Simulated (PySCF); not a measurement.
# KF (SMILES [F][K]) at BHLYP/def2-TZVPP

What is the vertical ionisation energy of KF at BHLYP/def2-TZVPP? Input form: a Python script.

The calculation is run with PySCF 2.14.0.

4 further runs of the same task are left out: 4 set aside as unsound or not needed.

### 1 Starting point

KF: 2 atoms, total charge 0, spin state singlet. As SMILES, `[F][K]`. The shape is that of a PBE0-D4/def2-TZVP optimisation.

Bond lengths: F1–K2 2.188 Å.

### 2 The energy at BHLYP/def2-TZVPP

The input, calc.py:

```python
from pyscf import gto, dft

mol = gto.M(
    atom='''
F      1.787870    -0.684837     0.888927
K     -1.732123     0.571075    -0.881179
''',
    basis='def2-tzvpp',
    verbose=3,
    unit='bohr',
    charge=0,
    max_memory=1860,
    spin=0,
)

ks = dft.RKS(mol)
ks.xc = 'bhandhlyp'
ks.conv_tol = 1e-10
ks.grids.level = 5
ks.kernel()
if not ks.converged:
    ks = ks.newton().run(ks.mo_coeff, ks.mo_occ)

e_tot = ks.e_tot
print('E = %.10f Eh' % e_tot)
```

Run with:

```sh
OMP_NUM_THREADS=1 python calc.py
```

The program printed:

```text
converged SCF energy = -699.828300611561
E = -699.8283006116 Eh
```

It took 3.6 s on 1 thread of Arm Neoverse V2, shared host; peak memory 0.3 GiB.

### 3 The doublet cation

The input, start.xyz:

```xyz
2

F      0.946100    -0.362400     0.470400
K     -0.916600     0.302200    -0.466300
```

The input, calc.py:

```python
from pyscf import gto, dft

mol = gto.Mole()
mol.atom = 'start.xyz'
mol.charge = 1
mol.basis = 'def2-tzvpp'
mol.max_memory = 1860
mol.spin = 1
mol.verbose = 3
mol.build()

mf = dft.UKS(mol)
mf.xc = 'bhandhlyp'
mf.grids.level = 5
mf.conv_tol = 1e-10
mf.kernel()
if not mf.converged:
    mf = mf.newton().run(mf.mo_coeff, mf.mo_occ)

e_final = mf.e_tot
print('E(%s) = %.9f' % ('BHLYP', e_final))
```

Run with:

```sh
OMP_NUM_THREADS=1 python calc.py
```

The program printed:

```text
WARN: HOMO -0.566881550624725 >= LUMO -0.566881550624727

converged SCF energy = -699.489042783361  <S^2> = 0.75225861  2S+1 = 2.0022573
E(BHLYP) = -699.489042783
```

Wall time 6.9 s (1 thread of Arm Neoverse V2, shared host); peak memory 0.31 GiB.

### 4 Results

At BHLYP/def2-TZVPP:

```
                                          quantity          value
                          singlet KF: total energy  -699.82830 Eh
                         singlet KF: dipole moment         8.74 D
                           singlet KF: HOMO energy       -8.12 eV
                           singlet KF: LUMO energy       -0.83 eV
                         singlet KF: HOMO–LUMO gap        7.29 eV
                      doublet cation: total energy  -699.48904 Eh
doublet cation: HOMO energy (highest over α and β)      -21.15 eV
 doublet cation: LUMO energy (lowest over α and β)      -10.70 eV
                              doublet cation: ⟨S²⟩          0.752
vertical ionisation energy (to the doublet cation)       9.232 eV
```

What this shows: Removing an electron at fixed nuclei costs 9.23 eV (213 kcal/mol). The negative HOMO energy of the first species, 8.12 eV, lies 1.12 eV below that difference.
